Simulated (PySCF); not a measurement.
# C2H9BNP: NMR shifts at several levels of theory, part 2 of 2

PySCF 2.14.0. Atoms count from 0.

### 8 Nuclear shieldings: CAM-B3LYP/pcSseg-1

What the job is given:

```
{"job": {"kind": "nmr", "xc": "CAM-B3LYP", "basis": "pcSseg-1", "pop": false}, "charge": 0, "multiplicity": 1}
C      2.180941     0.672124    -0.067321
N      0.800855     0.320366     0.117957
C      0.485665    -0.731505     0.771797
B     -1.050653    -1.098065     0.965614
P     -1.886763     0.389795     0.020981
H      2.884916    -0.039369     0.409155
H      2.414615     0.725222    -1.144088
H      2.371777     1.678503     0.341733
H      1.291227    -1.374572     1.195503
H     -1.471239    -1.039853     2.113125
H     -1.431211    -2.109105     0.391034
H     -1.628188     0.537248    -1.357929
H     -1.662818     1.697812     0.499640
H     -3.306317     0.356206     0.014978
```

With the program's defaults for keys left out, this is: GIAO CAM-B3LYP/pcSseg-1 NMR shielding, non-relativistic, gas phase.

What it wrote:

```text
coarse grid: 11528 points
cycle   1  E = -502.3496157744  dE =  3.876e-01  |g| = 3.527e-01  |ddm| = 3.103e+00
cycle   2  E = -502.3683800365  dE = -1.876e-02  |g| = 3.022e-01  |ddm| = 7.116e-01
cycle   3  E = -502.3891665391  dE = -2.079e-02  |g| = 8.236e-02  |ddm| = 3.421e-01
cycle   4  E = -502.3903980482  dE = -1.232e-03  |g| = 3.425e-02  |ddm| = 8.089e-02
cycle   5  E = -502.3906765258  dE = -2.785e-04  |g| = 5.267e-03  |ddm| = 3.333e-02
cycle   6  E = -502.3906836071  dE = -7.081e-06  |g| = 1.995e-03  |ddm| = 8.513e-03
final grid: 104896 points
cycle   7  E = -502.4256906380  dE = -1.574e-05  |g| = 3.402e-03  |ddm| = 1.099e-02
cycle   8  E = -502.4256912591  dE = -6.211e-07  |g| = 3.040e-03  |ddm| = 6.591e-03
cycle   9  E = -502.4256934936  dE = -2.234e-06  |g| = 4.095e-04  |ddm| = 3.136e-03
cycle  10  E = -502.4256935212  dE = -2.756e-08  |g| = 1.949e-04  |ddm| = 3.915e-04
cycle  11  E = -502.4256935290  dE = -7.823e-09  |g| = 3.815e-05  |ddm| = 1.632e-04
cycle  12  E = -502.4256935294  dE = -3.672e-10  |g| = 9.946e-06  |ddm| = 4.219e-05
converged SCF energy = -502.4256935294

GIAO shielding tensors (ppm)
atom      isotropic    diamagn.    paramagn.     s11        s22        s33       span
  0 C      129.771     243.449    -113.678     94.789    115.079    179.446     84.657
  1 N     -110.047     331.283    -441.330   -410.446   -147.115    227.421    637.867
  2 C      -18.734     254.621    -273.355   -119.449    -48.814    112.059    231.508
  3 B      132.160     188.325     -56.165    115.547    132.552    148.381     32.834
  4 P      448.742     966.385    -517.642    419.841    424.316    502.071     82.230
  5 H       28.590      28.880      -0.290     26.746     26.927     32.097      5.351
  6 H       27.851      29.135      -1.284     24.921     26.723     31.910      6.989
  7 H       27.847      28.711      -0.864     24.891     26.768     31.881      6.991
  8 H       22.759      31.225      -8.466     20.330     23.680     24.268      3.938
  9 H       29.134      28.748       0.386     26.321     28.549     32.533      6.212
 10 H       29.130      28.793       0.337     26.334     28.538     32.519      6.185
 11 H       27.155      29.725      -2.569     23.034     25.050     33.381     10.346
 12 H       27.162      29.411      -2.249     23.040     25.065     33.380     10.339
 13 H       27.682      27.644       0.038     24.176     24.239     34.630     10.454
```

Wall time 15 s (1 thread of Arm Neoverse V1, shared host); peak memory 0.73 GiB.

Key values: δ C2 201.2, C0 52.7, N1 377.3, B3 -32.8, H8 8.57, H11 4.00 ppm (means over like atoms).

### 9 Nuclear shieldings: wB97X-D/pcSseg-1

Same as in step 8 but for these lines:

```diff
@@ -1,2 +1,2 @@
-{"job": {"kind": "nmr", "xc": "CAM-B3LYP", "basis": "pcSseg-1", "pop": false}, "charge": 0, "multiplicity": 1}
+{"job": {"kind": "nmr", "xc": "wB97X-D", "basis": "pcSseg-1", "pop": false}, "charge": 0, "multiplicity": 1}
 C      2.180941     0.672124    -0.067321
```

Method: GIAO wB97X-D/pcSseg-1 NMR shielding, non-relativistic, gas phase.

What it wrote:

```text
coarse grid: 11528 points
cycle   1  E = -502.3848556219  dE =  4.171e-01  |g| = 3.414e-01  |ddm| = 3.092e+00
cycle   2  E = -502.4071919232  dE = -2.234e-02  |g| = 2.731e-01  |ddm| = 6.340e-01
cycle   3  E = -502.4227084981  dE = -1.552e-02  |g| = 7.471e-02  |ddm| = 2.692e-01
cycle   4  E = -502.4238351048  dE = -1.127e-03  |g| = 2.819e-02  |ddm| = 7.508e-02
cycle   5  E = -502.4240329304  dE = -1.978e-04  |g| = 4.399e-03  |ddm| = 3.125e-02
cycle   6  E = -502.4240391246  dE = -6.194e-06  |g| = 1.846e-03  |ddm| = 9.312e-03
final grid: 104896 points
cycle   7  E = -502.4561405299  dE = -1.332e-04  |g| = 5.218e-03  |ddm| = 3.433e-02
cycle   8  E = -502.4561405647  dE = -3.477e-08  |g| = 6.150e-03  |ddm| = 1.123e-02
cycle   9  E = -502.4561482332  dE = -7.668e-06  |g| = 7.190e-04  |ddm| = 4.254e-03
cycle  10  E = -502.4561483897  dE = -1.565e-07  |g| = 3.332e-04  |ddm| = 1.526e-03
cycle  11  E = -502.4561484230  dE = -3.331e-08  |g| = 5.843e-05  |ddm| = 5.173e-04
cycle  12  E = -502.4561484247  dE = -1.732e-09  |g| = 2.157e-05  |ddm| = 1.812e-04
cycle  13  E = -502.4561484249  dE = -2.185e-10  |g| = 6.255e-06  |ddm| = 6.451e-05
converged SCF energy = -502.4561484249

GIAO shielding tensors (ppm)
atom      isotropic    diamagn.    paramagn.     s11        s22        s33       span
  0 C      131.704     244.331    -112.627     97.798    117.496    179.819     82.020
  1 N     -104.557     331.608    -436.165   -399.858   -142.327    228.515    628.373
  2 C      -13.799     255.215    -269.014   -112.106    -44.401    115.109    227.216
  3 B      134.863     188.126     -53.263    118.061    135.450    151.078     33.017
  4 P      458.165     966.701    -508.537    430.962    435.124    508.408     77.446
  5 H       28.650      28.983      -0.333     26.757     26.948     32.244      5.486
  6 H       27.914      29.192      -1.278     24.966     26.778     31.998      7.031
  7 H       27.910      28.779      -0.869     24.937     26.821     31.972      7.034
  8 H       22.772      31.288      -8.517     20.459     23.584     24.272      3.813
  9 H       29.131      28.741       0.390     26.244     28.519     32.631      6.387
 10 H       29.128      28.731       0.396     26.258     28.508     32.617      6.359
 11 H       27.194      29.811      -2.618     23.044     25.057     33.481     10.437
 12 H       27.200      29.507      -2.307     23.049     25.071     33.480     10.431
 13 H       27.706      27.734      -0.028     24.156     24.222     34.740     10.583
```

Wall time 15 s (1 thread of Arm Neoverse V1, shared host); peak memory 0.73 GiB.

This run: δ C2 198.3, C0 52.8, N1 368.5, B3 -33.3, H8 8.61, H11 4.01 ppm (means over like atoms).

### 10 Shielding tensors: LC-wPBE/pcSseg-1

Same as in step 9 but for these lines:

```diff
@@ -1,2 +1,2 @@
-{"job": {"kind": "nmr", "xc": "wB97X-D", "basis": "pcSseg-1", "pop": false}, "charge": 0, "multiplicity": 1}
+{"job": {"kind": "nmr", "xc": "LC-wPBE", "basis": "pcSseg-1", "pop": false}, "charge": 0, "multiplicity": 1}
 C      2.180941     0.672124    -0.067321
```

Level: GIAO LC-wPBE/pcSseg-1 NMR shielding, non-relativistic, gas phase.

What it wrote:

```text
coarse grid: 11528 points
cycle   1  E = -502.2229937934  dE =  4.891e-01  |g| = 3.607e-01  |ddm| = 3.081e+00
cycle   2  E = -502.2550139204  dE = -3.202e-02  |g| = 2.463e-01  |ddm| = 5.520e-01
cycle   3  E = -502.2663008709  dE = -1.129e-02  |g| = 7.822e-02  |ddm| = 2.339e-01
cycle   4  E = -502.2676265455  dE = -1.326e-03  |g| = 2.758e-02  |ddm| = 7.573e-02
cycle   5  E = -502.2678147423  dE = -1.882e-04  |g| = 4.183e-03  |ddm| = 3.520e-02
cycle   6  E = -502.2678221761  dE = -7.434e-06  |g| = 1.736e-03  |ddm| = 1.125e-02
final grid: 104896 points
cycle   7  E = -502.3055490575  dE = -4.125e-05  |g| = 5.705e-03  |ddm| = 2.632e-02
cycle   8  E = -502.3055525174  dE = -3.460e-06  |g| = 3.684e-03  |ddm| = 7.449e-03
cycle   9  E = -502.3055542802  dE = -1.763e-06  |g| = 8.786e-04  |ddm| = 3.023e-03
cycle  10  E = -502.3055544328  dE = -1.526e-07  |g| = 2.415e-04  |ddm| = 8.287e-04
cycle  11  E = -502.3055544509  dE = -1.806e-08  |g| = 6.347e-05  |ddm| = 4.830e-04
cycle  12  E = -502.3055544523  dE = -1.405e-09  |g| = 1.406e-05  |ddm| = 1.204e-04
cycle  13  E = -502.3055544524  dE = -1.280e-10  |g| = 4.607e-06  |ddm| = 6.193e-05
converged SCF energy = -502.3055544524

GIAO shielding tensors (ppm)
atom      isotropic    diamagn.    paramagn.     s11        s22        s33       span
  0 C      137.422     243.795    -106.373    104.790    123.028    184.448     79.658
  1 N      -98.497     331.458    -429.955   -394.245   -138.359    237.113    631.358
  2 C      -15.347     255.471    -270.818   -116.238    -52.170    122.369    238.607
  3 B      137.318     187.430     -50.112    119.843    137.956    154.155     34.313
  4 P      466.045     966.352    -500.307    440.607    443.169    514.359     73.752
  5 H       28.619      28.908      -0.289     26.353     27.067     32.435      6.082
  6 H       27.947      29.033      -1.086     24.906     26.796     32.140      7.234
  7 H       27.942      28.655      -0.713     24.874     26.841     32.111      7.237
  8 H       22.766      31.367      -8.600     20.375     23.916     24.009      3.634
  9 H       29.134      28.657       0.477     26.153     28.479     32.771      6.618
 10 H       29.130      28.591       0.540     26.166     28.469     32.757      6.590
 11 H       27.129      29.547      -2.418     22.903     24.928     33.555     10.651
 12 H       27.135      29.270      -2.135     22.908     24.942     33.554     10.646
 13 H       27.665      27.587       0.078     23.942     24.167     34.886     10.943
```

It took 21 s on 1 thread of Arm Neoverse V1, shared host; peak memory 0.73 GiB.

Key values: δ C2 203.9, C0 51.1, N1 366.2, B3 -36.1, H8 8.56, H11 4.02 ppm (means over like atoms).

### 11 NMR shieldings: PBE0/STO-3G

Same as in step 10 but for these lines:

```diff
@@ -1,2 +1,2 @@
-{"job": {"kind": "nmr", "xc": "LC-wPBE", "basis": "pcSseg-1", "pop": false}, "charge": 0, "multiplicity": 1}
+{"job": {"kind": "nmr", "xc": "PBE0", "basis": "STO-3G", "pop": true}, "charge": 0, "multiplicity": 1}
 C      2.180941     0.672124    -0.067321
```

With the program's defaults for keys left out, this is: GIAO PBE0/STO-3G NMR shielding, non-relativistic, gas phase.

What it wrote:

```text
coarse grid: 11528 points
cycle   1  E = -496.3729454019  dE =  2.163e-01  |g| = 3.365e-01  |ddm| = 4.397e+00
cycle   2  E = -496.3697307615  dE =  3.215e-03  |g| = 4.048e-01  |ddm| = 1.026e+00
cycle   3  E = -496.4141354664  dE = -4.440e-02  |g| = 1.103e-01  |ddm| = 5.721e-01
cycle   4  E = -496.4179483258  dE = -3.813e-03  |g| = 1.502e-02  |ddm| = 1.589e-01
cycle   5  E = -496.4180177083  dE = -6.938e-05  |g| = 2.557e-03  |ddm| = 2.078e-02
cycle   6  E = -496.4180195843  dE = -1.876e-06  |g| = 7.377e-04  |ddm| = 3.917e-03
final grid: 104896 points
cycle   7  E = -496.3993195655  dE = -9.672e-06  |g| = 3.026e-03  |ddm| = 1.505e-02
cycle   8  E = -496.3993214911  dE = -1.926e-06  |g| = 2.117e-03  |ddm| = 8.413e-03
cycle   9  E = -496.3993230097  dE = -1.519e-06  |g| = 5.916e-04  |ddm| = 3.513e-03
cycle  10  E = -496.3993231118  dE = -1.021e-07  |g| = 5.469e-05  |ddm| = 7.231e-04
cycle  11  E = -496.3993231126  dE = -8.088e-10  |g| = 1.417e-05  |ddm| = 7.576e-05
converged SCF energy = -496.3993231126

GIAO shielding tensors (ppm)
atom      isotropic    diamagn.    paramagn.     s11        s22        s33       span
  0 C      189.680     245.329     -55.649    164.645    181.165    223.231     58.586
  1 N       35.965     320.623    -284.658   -256.512     57.588    306.818    563.330
  2 C       85.466     255.062    -169.596     13.131     65.102    178.165    165.035
  3 B      148.077     195.203     -47.126    131.272    149.342    163.618     32.346
  4 P      704.218     954.123    -249.905    689.281    691.613    731.758     42.477
  5 H       30.401      30.486      -0.085     27.571     27.632     36.000      8.429
  6 H       29.831      30.485      -0.653     25.946     28.252     35.297      9.351
  7 H       29.830      30.062      -0.232     25.942     28.279     35.267      9.325
  8 H       25.489      32.509      -7.020     24.166     25.963     26.338      2.172
  9 H       31.019      30.625       0.394     27.106     30.103     35.849      8.743
 10 H       31.017      31.199      -0.182     27.112     30.102     35.837      8.725
 11 H       30.083      31.142      -1.060     24.931     27.539     37.778     12.847
 12 H       30.088      30.680      -0.592     24.932     27.552     37.780     12.848
 13 H       30.390      28.792       1.598     25.791     26.244     39.134     13.343
```

It took 3.2 s on 1 thread of Arm Neoverse V1, shared host; peak memory 0.43 GiB.

In short: δ C2 149.2, C0 45.0, N1 258.7, B3 -19.3, H8 7.12, H5 2.58 ppm (means over like atoms).

### 12 NMR shieldings: PBE0/6-31G

Same as in step 11 but for these lines:

```diff
@@ -1,2 +1,2 @@
-{"job": {"kind": "nmr", "xc": "PBE0", "basis": "STO-3G", "pop": true}, "charge": 0, "multiplicity": 1}
+{"job": {"kind": "nmr", "xc": "PBE0", "basis": "6-31G", "pop": true}, "charge": 0, "multiplicity": 1}
 C      2.180941     0.672124    -0.067321
```

Level: GIAO PBE0/6-31G NMR shielding, non-relativistic, gas phase.

What it wrote:

```text
coarse grid: 11528 points
cycle   1  E = -502.0956728121  dE =  3.936e-01  |g| = 3.672e-01  |ddm| = 3.302e+00
cycle   2  E = -502.1032765708  dE = -7.604e-03  |g| = 3.614e-01  |ddm| = 1.412e+00
cycle   3  E = -502.1440368639  dE = -4.076e-02  |g| = 8.202e-02  |ddm| = 7.346e-01
cycle   4  E = -502.1453958215  dE = -1.359e-03  |g| = 3.486e-02  |ddm| = 1.283e-01
cycle   5  E = -502.1456798736  dE = -2.841e-04  |g| = 7.826e-03  |ddm| = 3.997e-02
cycle   6  E = -502.1456975935  dE = -1.772e-05  |g| = 1.167e-03  |ddm| = 1.245e-02
cycle   7  E = -502.1456979711  dE = -3.776e-07  |g| = 3.194e-04  |ddm| = 1.888e-03
final grid: 104896 points
cycle   8  E = -502.0981598298  dE = -1.461e-05  |g| = 6.127e-03  |ddm| = 2.238e-02
cycle   9  E = -502.0981578043  dE =  2.026e-06  |g| = 6.967e-03  |ddm| = 1.918e-02
cycle  10  E = -502.0981705944  dE = -1.279e-05  |g| = 1.731e-03  |ddm| = 1.097e-02
cycle  11  E = -502.0981713241  dE = -7.297e-07  |g| = 1.559e-04  |ddm| = 1.812e-03
cycle  12  E = -502.0981713298  dE = -5.748e-09  |g| = 4.899e-05  |ddm| = 2.333e-04
cycle  13  E = -502.0981713306  dE = -7.708e-10  |g| = 7.869e-06  |ddm| = 8.903e-05
converged SCF energy = -502.0981713306

GIAO shielding tensors (ppm)
atom      isotropic    diamagn.    paramagn.     s11        s22        s33       span
  0 C      148.064     245.679     -97.615    114.964    134.873    194.355     79.391
  1 N      -73.321     322.403    -395.724   -349.825    -96.940    226.802    576.626
  2 C       14.680     252.578    -237.898    -74.906    -11.842    130.787    205.692
  3 B      142.170     193.322     -51.152    123.193    143.335    159.982     36.789
  4 P      549.188     967.344    -418.155    530.793    535.246    581.526     50.732
  5 H       29.527      29.098       0.429     27.315     27.526     33.740      6.425
  6 H       28.623      28.924      -0.301     25.201     27.672     32.996      7.796
  7 H       28.619      28.948      -0.329     25.190     27.704     32.963      7.773
  8 H       23.602      29.639      -6.036     21.188     24.076     25.543      4.355
  9 H       29.750      29.362       0.388     26.239     29.273     33.738      7.499
 10 H       29.743      29.370       0.372     26.246     29.264     33.718      7.472
 11 H       29.042      29.424      -0.382     24.118     27.061     35.946     11.828
 12 H       29.048      29.373      -0.324     24.126     27.073     35.945     11.819
 13 H       29.728      28.829       0.899     25.543     26.094     37.548     12.005
```

Run time: 6.5 s. Hardware: 1 thread of Arm Neoverse V1, shared host; peak memory 0.45 GiB.

Key values: δ C2 184.9, C0 51.5, N1 334.0, B3 -29.0, H8 9.01, H5 3.69 ppm (means over like atoms).

### 13 Side by side: NMR shifts

Shifts (ppm) of some atoms, chosen among heavy atoms and hydrogens apart, means over like atoms, with basis size and wall time:

| run | C2 | C0 | H8 | H11 | N1 | B3 | P4 | functions | time |
| --- | --- | --- | --- | --- | --- | --- | --- | --- | --- |
| PBE0/pcSseg-1 | 197.5 | 53.1 | 8.66 | 4.08 | 369.9 | -33.8 | -151.8 | 137 | 11 s |
| mPW1PW91/pcSseg-1 | 197.6 | 53.1 | 8.63 | 4.06 | 369.0 | -33.2 | -148.6 | 137 | 11 s |
| WP04/pcSseg-1 | 197.9 | 53.6 | 8.24 | 3.80 | 356.7 | -28.1 | -113.8 | 137 | 11 s |
| B97-2/pcSseg-1 | 193.4 | 52.7 | 8.60 | 4.07 | 359.2 | -32.5 | -142.8 | 137 | 11 s |
| BHandHLYP/pcSseg-1 | 199.7 | 51.8 | 8.54 | 3.99 | 374.7 | -29.7 | -137.6 | 137 | 11 s |
| CAM-B3LYP/pcSseg-1 | 201.2 | 52.7 | 8.57 | 4.00 | 377.3 | -32.8 | -149.6 | 137 | 15 s |
| wB97X-D/pcSseg-1 | 198.3 | 52.8 | 8.61 | 4.01 | 368.5 | -33.3 | -151.0 | 137 | 15 s |
| LC-wPBE/pcSseg-1 | 203.9 | 51.1 | 8.56 | 4.02 | 366.2 | -36.1 | -158.0 | 137 | 21 s |
| PBE0/STO-3G | 149.2 | 45.0 | 7.12 | 2.42 | 258.7 | -19.3 | 0.4 | 38 | 3.2 s |
| PBE0/6-31G | 184.9 | 51.5 | 9.01 | 3.34 | 334.0 | -29.0 | -184.9 | 67 | 6.5 s |

### 14 Results

What follows sums up all 2 parts.

| quantity | value |
| --- | --- |
| point group | Cs |
| rotational constants (main isotopes) | 7.72, 2.18, 1.77 GHz |
| 13C shifts against TMS (PBE0/pcSseg-1) | 197.5, 53.1 ppm |
| 1H shifts against TMS (PBE0/pcSseg-1, means over atoms taken as alike) | 8.66, 4.08, 3.27, 2.32 ppm |
| 15N shifts against NH3 (PBE0/pcSseg-1) | 369.9 ppm |
| 11B shifts against BF3·OEt2 (PBE0/pcSseg-1) | -33.8 ppm |
| 31P shifts against H3PO4 (PBE0/pcSseg-1) | -151.8 ppm |
| range of the shift of P4 | -184.9 to 0.4 ppm |
| property runs in this session | 10, of which 0 failed and 1 gave unsound results |

**Reading.** Single values in the summary come from the first run of each kind that ended normally (PBE0/pcSseg-1), which need not be the best level. No frequency check was run at this level, so the end point may be a saddle. At PBE0/pcSseg-1: Shielding is most anisotropic at N1 (span 620 ppm, paramagnetic term -435 ppm). In ppm, P4 moves most: its shift spreads over 185.3 ppm, from -184.9 (PBE0/6-31G) to 0.4 (PBE0/STO-3G). A minimal basis is unusable for shieldings, so that end is no result.
